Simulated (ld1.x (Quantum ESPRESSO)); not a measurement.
# Pseudopotential generation for Cu: PAW, LDA (PW92)

Task: generate the file, and judge it by its errors in other configurations, its logarithmic derivatives, its ghosts and its cutoff.

The numbers are computed with ld1.x (Quantum ESPRESSO) 7.5 (LDA (PW92), scalar-relativistic, spin-unpolarised reference atom).

**1. The atom and the settings**

The settings as typed:

```json
{
  "element": "copper (Cu, Z = 29)",
  "type": "PAW",
  "frozen core": "[Ar]",
  "valence charge": "11",
  "reference configuration": "3d10 4s1 4p0",
  "partial waves": "4s (bound): rcut 1.90, rcutus 2.55 bohr; 4s channel at 1.15 Ry: rcut 1.90, rcutus 2.55 bohr; 4p (bound, empty): rcut 1.95, rcutus 2.60 bohr; 4p channel at 2.15 Ry: rcut 1.95, rcutus 2.60 bohr; 3d (bound): rcut 0.65, rcutus 0.80 bohr; 3d channel at 1.55 Ry: rcut 0.65, rcutus 0.80 bohr",
  "local potential": "all-electron potential smoothed inside 2.15 bohr (lloc = -1)",
  "core correction": "a·sin(br)/r model core inside 0.80 bohr",
  "augmentation charge": "GAUSS, radius 0.50 bohr"
}
```

**2. Generation**

Input file Cu.in:

```
 &input
   title='Cu', zed=29., rel=1, dft='PW', iswitch=3,
   config='[Ar] 3d10 4s1 4p0',
   nld=3, rlderiv=2.85, eminld=-2.0, emaxld=5.0, deld=0.02
 /
 &inputp
   pseudotype=3, lpaw=.true., tm=.true., lloc=-1, rcloc=2.15,
   nlcc=.true., rcore=0.80,
   which_augfun='GAUSS', rmatch_augfun=0.50,
   file_pseudopw='Cu.UPF', file_wfcaegen='ae.wfc', file_wfcncgen='nc.wfc', file_beta='beta', file_chi='chi', file_wfcusgen='us.wfc'
 /
6
4S  1  0   1.00   0.00  1.90  2.55  0.0
4S  1  0   0.00   1.15  1.90  2.55  0.0
4P  2  1   0.00   0.00  1.95  2.60  0.0
4P  2  1   0.00   2.15  1.95  2.60  0.0
3D  3  2  10.00   0.00  0.65  0.80  0.0
3D  3  2   0.00   1.55  0.65  0.80  0.0
 &test
   configts(1)='3d10 4s1 4p0'
 /
```

On the command line:

```console
$ ld1.x < Cu.in > Cu.out
```

What the program wrote to Cu.out (without the banner and most projector matrices):

```text
     Program LD1 v.7.5
     --------------------------- All-electron run ----------------------------

     Cu
     scalar relativistic calculation

     atomic number is 29.00
     dft =PW   lsd =0 sic =0 latt =0  beta=0.20 tr2=1.0E-14
     Exchange-correlation= PW
                           (   1   4   0   0   0   0   0)
     mesh =1199 r(mesh) = 100.25372 a.u. xmin = -7.00 dx = 0.01250
     1 Ry =  13.60569312 eV, c = 137.03599908

     n l     nl                  e(Ry)          e(Ha)          e(eV)
     1 0     1S 1( 2.00)      -649.2397      -324.6199     -8833.3565
     2 0     2S 1( 2.00)       -77.9374       -38.9687     -1060.3921
     2 1     2P 1( 6.00)       -67.3560       -33.6780      -916.4252
     3 0     3S 1( 2.00)        -8.3899        -4.1949      -114.1499
     3 1     3P 1( 6.00)        -5.2942        -2.6471       -72.0317
     3 2     3D 1(10.00)        -0.3913        -0.1957        -5.3240
     4 0     4S 1( 1.00)        -0.3571        -0.1785        -4.8581
     4 1     4P 1( 0.00)        -0.0574        -0.0287        -0.7816

     final scf error:  2.2E-16 reached in  23 iterations

     Etot =   -3304.526658 Ry,   -1652.263329 Ha,  -44960.375630 eV

     Ekin =    3352.277485 Ry,    1676.138742 Ha,   45610.058723 eV
     Encl =   -7962.292048 Ry,   -3981.146024 Ha, -108332.502157 eV
     Eh   =    1435.291357 Ry,     717.645679 Ha,   19528.133752 eV
     Exc  =    -129.803453 Ry,     -64.901727 Ha,   -1766.065949 eV

     normalization and overlap integrals

     s(1S/1S) =  1.000000  <r> =   0.0522  <r2> =    0.0037  r(max) =   0.0341
     s(2S/2S) =  1.000000  <r> =   0.2357  <r2> =    0.0655  r(max) =   0.1960
     s(2P/2P) =  1.000000  <r> =   0.2066  <r2> =    0.0524  r(max) =   0.1585
     s(3S/3S) =  1.000000  <r> =   0.7133  <r2> =    0.5890  r(max) =   0.6112
     s(3P/3P) =  1.000000  <r> =   0.7502  <r2> =    0.6671  r(max) =   0.6189
     s(3D/3D) =  1.000000  <r> =   1.0469  <r2> =    1.5705  r(max) =   0.5961
     s(4S/4S) =  1.000000  <r> =   2.8944  <r2> =    9.8876  r(max) =   2.2428
     s(4P/4P) =  1.000000  <r> =   4.8673  <r2> =   29.4081  r(max) =   3.5173

     ------------------------ End of All-electron run ------------------------

     --------------------- Generating PAW atomic setup --------------------

      Generating local potential from pseudized AE potential:
      Matching radius rcloc =   2.1500

      Local pseudo, rcloc= 2.133 Estimated cut-off energy=     5.39 Ry

      Computing core charge for nlcc:

       r > 0.80 : true rho core
       r < 0.80 : rho core = a sin(br)/r    a=  18.96  b=   3.03

      Integrated core pseudo-charge :   8.06
      Wfc-us  4S rcutus= 2.541  Estimated cut-off energy=     7.08 Ry
      Wfc-us  4S rcutus= 2.541  Estimated cut-off energy=    11.51 Ry
      Wfc-us  4P rcutus= 2.606  Estimated cut-off energy=    10.67 Ry
      Wfc-us  4P rcutus= 2.606  Estimated cut-off energy=    17.28 Ry
      Wfc-us  3D rcutus= 0.805  Estimated cut-off energy=   174.20 Ry
      Wfc-us  3D rcutus= 0.805  Estimated cut-off energy=   181.11 Ry

     Required augmentation: GAUSS   radius:    0.500000
     Message from routine us2paw:
     GAUSS augmentation functions are ususally harder than BESSEL; use BESSEL instead unless you have discontinuity in local potential

     Estimated PAW energy = -207.766162 Ryd

     The PAW screened D coefficients
     0.70998     0.74291     0.00000     0.00000     0.00000     0.00000
     0.74291     0.79895     0.00000     0.00000     0.00000     0.00000
     0.00000     0.00000     0.07146     0.14185     0.00000     0.00000
     0.00000     0.00000     0.14185     0.30358     0.00000     0.00000
     0.00000     0.00000     0.00000     0.00000    -9.59212    -6.84721
     0.00000     0.00000     0.00000     0.00000    -6.84721    -5.01553

     The PAW descreened D coefficients (US)
    -1.43427    -1.49640     0.00000     0.00000     0.00000     0.00000
    -1.49640    -1.58242     0.00000     0.00000     0.00000     0.00000
     0.00000     0.00000    -0.19151    -0.41022     0.00000     0.00000
     0.00000     0.00000    -0.41022    -0.90836     0.00000     0.00000
     0.00000     0.00000     0.00000     0.00000    -8.87290    -6.24377
     0.00000     0.00000     0.00000     0.00000    -6.24377    -4.51868

     ------------------- End of pseudopotential generation -------------------

     [... the all-electron block is printed once more ...]


     Computing logarithmic derivative in   2.86187
     Computing logarithmic derivative in   2.86187
     Computing the partial wave expansion
     R is outside the sphere for l=    0 j= 0.00
     R is outside the sphere for l=    0 j= 0.00
     R is outside the sphere for l=    1 j= 0.00
     R is outside the sphere for l=    1 j= 0.00
     R is outside the sphere for l=    2 j= 0.00
     R is outside the sphere for l=    2 j= 0.00

     ---------------------- Testing the pseudopotential ----------------------

     Cu
     scalar relativistic calculation

     atomic number is 29.00   valence charge is 11.00
     dft = SLA  PW   NOGX NOGC   lsd =0 sic =0 latt =0  beta=0.20 tr2=1.0E-14
     mesh =1199 r(mesh) = 100.25372 xmin = -7.00 dx = 0.01250

     n l     nl             e AE (Ry)        e PS (Ry)    De AE-PS (Ry)
     3 2     3D   1(10.00)       -0.39130       -0.39135        0.00004
     1 0     4S   1( 1.00)       -0.35707       -0.35709        0.00002
     2 1     4P   1( 0.00)       -0.05745       -0.05748        0.00003

     eps = 2.0E-15  iter =  6

     Etot =   -3304.526658 Ry,   -1652.263329 Ha,  -44960.375630 eV
     Etotps =  -207.766171 Ry,    -103.883086 Ha,   -2826.802766 eV

     Ekin =     188.040257 Ry,      94.020128 Ha,    2558.418025 eV
     Encl =    -366.578885 Ry,    -183.289442 Ha,   -4987.559811 eV
     Ehrt =     100.575855 Ry,      50.287928 Ha,    1368.404224 eV
     Ecxc =    -129.803398 Ry,     -64.901699 Ha,   -1766.065205 eV
     (Ecc =     -14.744742 Ry,      -7.372371 Ha,    -200.612440 eV)

     ---------------------- End of pseudopotential test ----------------------
```

Wall time 3.4 s (1 thread, shared host). This counts the later configuration tests of the new file too.

All-electron and pseudo partial waves u(r) = r·R(r), from the program's wave files:

| r (bohr) | 4s AE | 4s PS |
| --- | --- | --- |
| 0.130 | 0.1405 | 0.0642 |
| 0.260 | 0.0386 | 0.1276 |
| 0.390 | -0.1749 | 0.1893 |
| 0.520 | -0.2569 | 0.2487 |
| 0.650 | -0.2158 | 0.3051 |
| 0.780 | -0.1088 | 0.3578 |
| 0.910 | 0.0207 | 0.4064 |
| 1.040 | 0.1485 | 0.4505 |
| 1.170 | 0.2633 | 0.4898 |
| 1.300 | 0.3607 | 0.5241 |
| 1.430 | 0.4402 | 0.5534 |
| 1.560 | 0.5026 | 0.5777 |
| 1.690 | 0.5499 | 0.5970 |
| 1.820 | 0.5840 | 0.6116 |
| 1.950 | 0.6069 | 0.6215 |
| 2.080 | 0.6204 | 0.6271 |
| 2.210 | 0.6260 | 0.6284 |
| 2.340 | 0.6252 | 0.6258 |
| 2.470 | 0.6192 | 0.6192 |
| 2.600 | 0.6089 | 0.6089 |
| 2.730 | 0.5952 | 0.5952 |
| 2.860 | 0.5789 | 0.5789 |
| 2.990 | 0.5606 | 0.5606 |
| 3.120 | 0.5408 | 0.5408 |
| 3.250 | 0.5200 | 0.5200 |
| 3.380 | 0.4985 | 0.4985 |

**3. Configuration tests**

Input file Cu.test.in:

```
 &input
   title='Cu', zed=29., rel=1, dft='PW', iswitch=2,
   config='[Ar] 3d10 4s1 4p0'
 /
 &test
   file_pseudo='Cu.UPF', nconf=10,
   configts(1)='3d10 4s1 4p0',
   configts(2)='3d10 4s0 4p0',
   configts(3)='3d9 4s0 4p0',
   configts(4)='3d8 4s0 4p0',
   configts(5)='3d10 4s0 4p1',
   configts(6)='3d9 4s1 4p1',
   configts(7)='3d7 4s0 4p0',
   configts(8)='3d9 4s1 4p0',
   configts(9)='3d10 4s1 4p0', lsdts(9)=1,
   configts(10)='3d9 4s0 4p0', lsdts(10)=1
 /
```

On the command line:

```console
$ ld1.x < Cu.test.in > Cu.test.out
```

Cu.test.out, the pseudopotential blocks, each with the warnings that came before it:

```text
     ---------------------- Testing the pseudopotential ----------------------

     Cu
     scalar relativistic calculation

     atomic number is 29.00   valence charge is 11.00
     dft =SLA  PW   NOGX NOGC   lsd =0 sic =0 latt =0  beta=0.20 tr2=1.0E-14
     mesh =1199 r(mesh) = 100.25372 xmin = -7.00 dx = 0.01250

     n l     nl             e AE (Ry)        e PS (Ry)    De AE-PS (Ry)
     3 2     3D   1(10.00)       -0.39130       -0.39135        0.00004
     1 0     4S   1( 1.00)       -0.35707       -0.35709        0.00002
     2 1     4P   1( 0.00)       -0.05745       -0.05748        0.00003

     eps = 2.0E-15  iter =  6

     Etot =   -3304.526658 Ry,   -1652.263329 Ha,  -44960.375630 eV
     Etotps =  -207.766171 Ry,    -103.883086 Ha,   -2826.802766 eV

     Ekin =     188.040257 Ry,      94.020128 Ha,    2558.418025 eV
     Encl =    -366.578885 Ry,    -183.289442 Ha,   -4987.559811 eV
     Ehrt =     100.575855 Ry,      50.287928 Ha,    1368.404224 eV
     Ecxc =    -129.803398 Ry,     -64.901699 Ha,   -1766.065205 eV
     (Ecc =     -14.744742 Ry,      -7.372371 Ha,    -200.612440 eV)

     ---------------------- End of pseudopotential test ----------------------

     ---------------------- Testing the pseudopotential ----------------------

     Cu
     [...]
     n l     nl             e AE (Ry)        e PS (Ry)    De AE-PS (Ry)
     3 2     3D   1(10.00)       -1.02948       -1.02836       -0.00112
     1 0     4S   1( 0.00)       -0.89312       -0.89383        0.00071
     2 1     4P   1( 0.00)       -0.48709       -0.48740        0.00031

     eps = 1.7E-15  iter = 10

     Etot =   -3303.907250 Ry,   -1651.953625 Ha,  -44951.948146 eV
     Etotps =  -207.146573 Ry,    -103.573287 Ha,   -2818.372707 eV
     dEtot_ae =       0.619409 Ry
     dEtot_ps =       0.619598 Ry,   Delta E=      -0.000189 Ry

     [...]
     ---------------------- End of pseudopotential test ----------------------

     ---------------------- Testing the pseudopotential ----------------------

     Cu
     [...]
     n l     nl             e AE (Ry)        e PS (Ry)    De AE-PS (Ry)
     3 2     3D   1( 9.00)       -2.20390       -2.21594        0.01203  !
     1 0     4S   1( 0.00)       -1.65698       -1.65751        0.00053
     2 1     4P   1( 0.00)       -1.13058       -1.13078        0.00019

     eps = 6.8E-15  iter =  9

     Etot =   -3302.313118 Ry,   -1651.156559 Ha,  -44930.258882 eV
     Etotps =  -205.548738 Ry,    -102.774369 Ha,   -2796.633056 eV
     dEtot_ae =       2.213540 Ry
     dEtot_ps =       2.217433 Ry,   Delta E=      -0.003893 Ry

     [...]
     ---------------------- End of pseudopotential test ----------------------

     Warning: n=3, l=2 expected 0 nodes, found 1
     ---------------------- Testing the pseudopotential ----------------------

     Cu
     [...]
     n l     nl             e AE (Ry)        e PS (Ry)    De AE-PS (Ry)
     3 2     3D   1( 8.00)       -3.61999       -3.67493        0.05495  !
     1 0     4S   1( 0.00)       -2.54454       -2.55482        0.01027  !
     2 1     4P   1( 0.00)       -1.91174       -1.92014        0.00840  !

     eps = 6.3E-16  iter =  9

     Etot =   -3299.419527 Ry,   -1649.709763 Ha,  -44890.889567 eV
     Etotps =  -202.624491 Ry,    -101.312246 Ha,   -2756.846648 eV
     dEtot_ae =       5.107131 Ry
     dEtot_ps =       5.141680 Ry,   Delta E=      -0.034548 Ry

     [...]
     ---------------------- End of pseudopotential test ----------------------

     ---------------------- Testing the pseudopotential ----------------------

     Cu
     [...]
     n l     nl             e AE (Ry)        e PS (Ry)    De AE-PS (Ry)
     3 2     3D   1(10.00)       -0.54434       -0.54388       -0.00046
     1 0     4S   1( 0.00)       -0.46407       -0.46432        0.00025
     2 1     4P   1( 1.00)       -0.13615       -0.13619        0.00004

     eps = 5.5E-15  iter = 11

     Etot =   -3304.213952 Ry,   -1652.106976 Ha,  -44956.121042 eV
     Etotps =  -207.453430 Ry,    -103.726715 Ha,   -2822.547708 eV
     dEtot_ae =       0.312706 Ry
     dEtot_ps =       0.312741 Ry,   Delta E=      -0.000035 Ry

     [...]
     ---------------------- End of pseudopotential test ----------------------

     ---------------------- Testing the pseudopotential ----------------------

     Cu
     [...]
     n l     nl             e AE (Ry)        e PS (Ry)    De AE-PS (Ry)
     3 2     3D   1( 9.00)       -0.86995       -0.87757        0.00762  !
     1 0     4S   1( 1.00)       -0.54185       -0.54294        0.00109
     2 1     4P   1( 1.00)       -0.16592       -0.16573       -0.00019

     eps = 6.3E-15  iter = 17

     Etot =   -3304.016513 Ry,   -1652.008256 Ha,  -44953.434749 eV
     Etotps =  -207.252805 Ry,    -103.626403 Ha,   -2819.818066 eV
     dEtot_ae =       0.510145 Ry
     dEtot_ps =       0.513366 Ry,   Delta E=      -0.003221 Ry

     [...]
     ---------------------- End of pseudopotential test ----------------------

     ---------------------- Testing the pseudopotential ----------------------

     Cu
     [...]
     n l     nl             e AE (Ry)        e PS (Ry)    De AE-PS (Ry)
     3 2     3D   1( 7.00)       -5.23728       -5.37606        0.13878  !
     1 0     4S   1( 0.00)       -3.53685       -3.58967        0.05282  !
     2 1     4P   1( 0.00)       -2.80894       -2.84713        0.03819  !

     eps = 5.0E-17  iter =  9

     Etot =   -3295.006787 Ry,   -1647.503393 Ha,  -44830.851177 eV
     Etotps =  -198.118250 Ry,     -99.059125 Ha,   -2695.536115 eV
     dEtot_ae =       9.519872 Ry
     dEtot_ps =       9.647921 Ry,   Delta E=      -0.128049 Ry

     [...]
     ---------------------- End of pseudopotential test ----------------------

     ---------------------- Testing the pseudopotential ----------------------

     Cu
     [...]
     n l     nl             e AE (Ry)        e PS (Ry)    De AE-PS (Ry)
     3 2     3D   1( 9.00)       -1.41168       -1.41988        0.00820  !
     1 0     4S   1( 1.00)       -1.02369       -1.02523        0.00154
     2 1     4P   1( 0.00)       -0.58057       -0.58056       -0.00001

     eps = 1.2E-15  iter = 11

     Etot =   -3303.651818 Ry,   -1651.825909 Ha,  -44948.472821 eV
     Etotps =  -206.888202 Ry,    -103.444101 Ha,   -2814.857391 eV
     dEtot_ae =       0.874840 Ry
     dEtot_ps =       0.877969 Ry,   Delta E=      -0.003129 Ry

     [...]
     ---------------------- End of pseudopotential test ----------------------

     ---------------------- Testing the pseudopotential ----------------------

     Cu
     [...]
     n l     nl             e AE (Ry)        e PS (Ry)    De AE-PS (Ry)
     3 2     3D   1( 5.00)       -0.39214       -0.39233        0.00019
     1 0     4S   1( 1.00)       -0.38067       -0.38062       -0.00005
     2 1     4P   1( 0.00)       -0.07233       -0.07235        0.00002
     3 2     3D   2( 5.00)       -0.38084       -0.38086        0.00002
     1 0     4S   2( 0.00)       -0.32150       -0.32146       -0.00004
     2 1     4P   2( 0.00)       -0.03463       -0.03469        0.00006

     eps = 7.5E-15  iter = 12

     Etot =   -3304.541259 Ry,   -1652.270630 Ha,  -44960.574283 eV
     Etotps =  -207.780772 Ry,    -103.890386 Ha,   -2827.001418 eV
     dEtot_ae =      -0.014601 Ry
     dEtot_ps =      -0.014601 Ry,   Delta E=      -0.000000 Ry

     [...]
     ---------------------- End of pseudopotential test ----------------------

     ---------------------- Testing the pseudopotential ----------------------

     Cu
     [...]
     n l     nl             e AE (Ry)        e PS (Ry)    De AE-PS (Ry)
     3 2     3D   1( 5.00)       -2.23878       -2.25067        0.01188  !
     1 0     4S   1( 0.00)       -1.66664       -1.66728        0.00064
     2 1     4P   1( 0.00)       -1.13698       -1.13731        0.00034
     3 2     3D   2( 4.00)       -2.16534       -2.17732        0.01198  !
     1 0     4S   2( 0.00)       -1.64639       -1.64684        0.00045
     2 1     4P   2( 0.00)       -1.12356       -1.12362        0.00007

     eps = 2.7E-15  iter = 19

     Etot =   -3302.331479 Ry,   -1651.165739 Ha,  -44930.508689 eV
     Etotps =  -205.567073 Ry,    -102.783537 Ha,   -2796.882515 eV
     dEtot_ae =       2.195180 Ry
     dEtot_ps =       2.199098 Ry,   Delta E=      -0.003918 Ry

     [...]
     ---------------------- End of pseudopotential test ----------------------
```

The tests as a table, with energies relative to 3d10 4s1 4p0. Spin-polarised rows fill open shells by Hund's rule and count from the unpolarised reference. A star marks tests that logged a warning. The frozen-core shift comes from a second all-electron run, not shown, with the core orbitals held at their reference shape; it is that run's ΔE less the relaxed one.

| valence configuration | charge | ΔE all-electron (eV) | error AE − PS (meV) | frozen-core shift (meV) |
| --- | --- | --- | --- | --- |
| 3d10 4s0 4p0 | +1 | 8.427 | -2.6 | +5.3 |
| 3d9 4s0 4p0 | +2 | 30.117 | -53 | +51 |
| 3d8 4s0 4p0 * | +3 | 69.486 | -470 | +454 |
| 3d10 4s0 4p1 | 0 | 4.255 | -0.5 | +1.8 |
| 3d9 4s1 4p1 | 0 | 6.941 | -44 | +53 |
| 3d7 4s0 4p0 | +4 | 129.524 | -1742 | +1678 |
| 3d9 4s1 4p0 | +1 | 11.903 | -43 | +49 |
| 3d10 4s1 4p0 (spin-polarised) | 0 | -0.199 | 0.0 | +0.3 |
| 3d9 4s0 4p0 (spin-polarised) | +2 | 29.867 | -53 | +51 |

**4. Logarithmic derivatives**

Taken from the files of the generation run. The phase is arctan(r·u′/u) with u = r·R, unwrapped, with energies in Ry. A pole is an energy at which the radial function vanishes at the test radius. The pseudo phase is shifted by a multiple of π to meet the all-electron one at the reference energy. Levels narrower than the energy grid can be missing from the poles. The last column is the largest difference on the grid between −1 and +1 Ry.

| channel | radius (bohr) | reference (Ry) | poles AE | poles PS | window around the reference with phases within 0.05 rad (Ry) | largest difference near zero (rad) |
| --- | --- | --- | --- | --- | --- | --- |
| s | 2.86 | -0.36 | 0.72 | 0.72 | below 3.0 | 0.000 |
| p | 2.86 | -0.06 | 1.64 | 1.64 | below 4.0 | 0.000 |
| d | 2.86 | -0.39 | -0.33, 3.35 | -0.33, 3.35 | the whole range | 0.000 |

Phases (rad) along the scan:

| E (Ry) | p AE | p PS | d AE | d PS |
| --- | --- | --- | --- | --- |
| -2.00 | 1.303 | 1.303 | 1.339 | 1.339 |
| -1.52 | 1.256 | 1.256 | 1.308 | 1.308 |
| -1.04 | 1.176 | 1.175 | 1.256 | 1.256 |
| -0.56 | 1.002 | 1.002 | 1.022 | 1.022 |
| -0.08 | 0.426 | 0.426 | -1.842 | -1.842 |
| 0.40 | -0.893 | -0.893 | -2.025 | -2.024 |
| 0.88 | -1.356 | -1.356 | -2.358 | -2.358 |
| 1.36 | -1.515 | -1.515 | -3.368 | -3.368 |
| 1.84 | -1.603 | -1.603 | -4.235 | -4.235 |
| 2.32 | -1.673 | -1.673 | -4.508 | -4.508 |
| 2.80 | -1.747 | -1.747 | -4.629 | -4.629 |
| 3.28 | -1.851 | -1.854 | -4.703 | -4.703 |
| 3.76 | -2.063 | -2.080 | -4.762 | -4.761 |
| 4.24 | -2.756 | -2.893 | -4.819 | -4.818 |
| 4.72 | -3.976 | -4.097 | -4.890 | -4.887 |

**5. Plane-wave convergence, by spherical Bessel functions**

This step uses the generator's waves and projectors in a separate script. Basis: spherical Bessel functions vanishing at 20 bohr, q² up to the cutoff; potential fixed at the reference.

All-electron valence levels (Ry): 4s -0.3571, 4p -0.0575, 3d -0.3913. The lowest levels of each channel (Ry) by cutoff; the last column sums, over occupied levels, occupation times the distance from the level at 400 Ry. A positive value at high cutoff is not a bound level.

| cutoff (Ry) | s #1 | p #1 | d #1 | f #1 | Σ f·Δε (mRy) |
| --- | --- | --- | --- | --- | --- |
| 8 | -0.3570 | -0.0574 | 0.0656 | 0.1137 | 4569.6 |
| 25 | -0.3571 | -0.0574 | 0.0654 | 0.1137 | 4567.5 |
| 50 | -0.3571 | -0.0574 | 0.0648 | 0.1137 | 4561.6 |
| 100 | -0.3571 | -0.0574 | -0.2458 | 0.1137 | 1455.6 |
| 180 | -0.3571 | -0.0574 | -0.3900 | 0.1137 | 13.8 |
| 230 | -0.3571 | -0.0574 | -0.3906 | 0.1137 | 7.9 |
| 300 | -0.3571 | -0.0574 | -0.3912 | 0.1137 | 0.9 |
| 400 | -0.3571 | -0.0574 | -0.3913 | 0.1137 | 0.0 |

The sum stays within 10 mRy from 230 Ry and within 1 mRy from 300 Ry. The sum leaves out empty levels, which can need more. Ghost test: no level below the all-electron spectrum of its channel (s, p, d, f tested).

**6. Outcome**

```
                                                quantity                       value
               cutoffs for 10 and 1 mRy, occupied levels           230 Ry and 300 Ry
                                            bound ghosts                  none found
         largest test error (AE − PS), unpolarised tests  -1742 meV, for 3d7 4s0 4p0
largest phase difference near zero energy, channels read                   0.000 rad
         lowest eigenvalue of the overlap (Bessel basis)                   0.401 (s)
```

What this shows: By total energies transferability is poor: the largest error is 1742 meV on 129.5 eV, for 3d7 4s0 4p0. That test lies far up in energy; among those under 40 eV, nearer to bonding, the largest error is 53 meV. Freezing the core accounts for most of it. It counts as very hard, with 230 Ry needed at the looser tolerance. The slowest occupied level is 3d: taken alone it needs 230 Ry to come within 1 mRy, against 6 Ry or less for 4s. No bound ghost shows below the valence levels. Near zero energy the phases of the channels with partial waves agree within 0.001 rad. These are tests on the free atom; a crystal test is still owed.
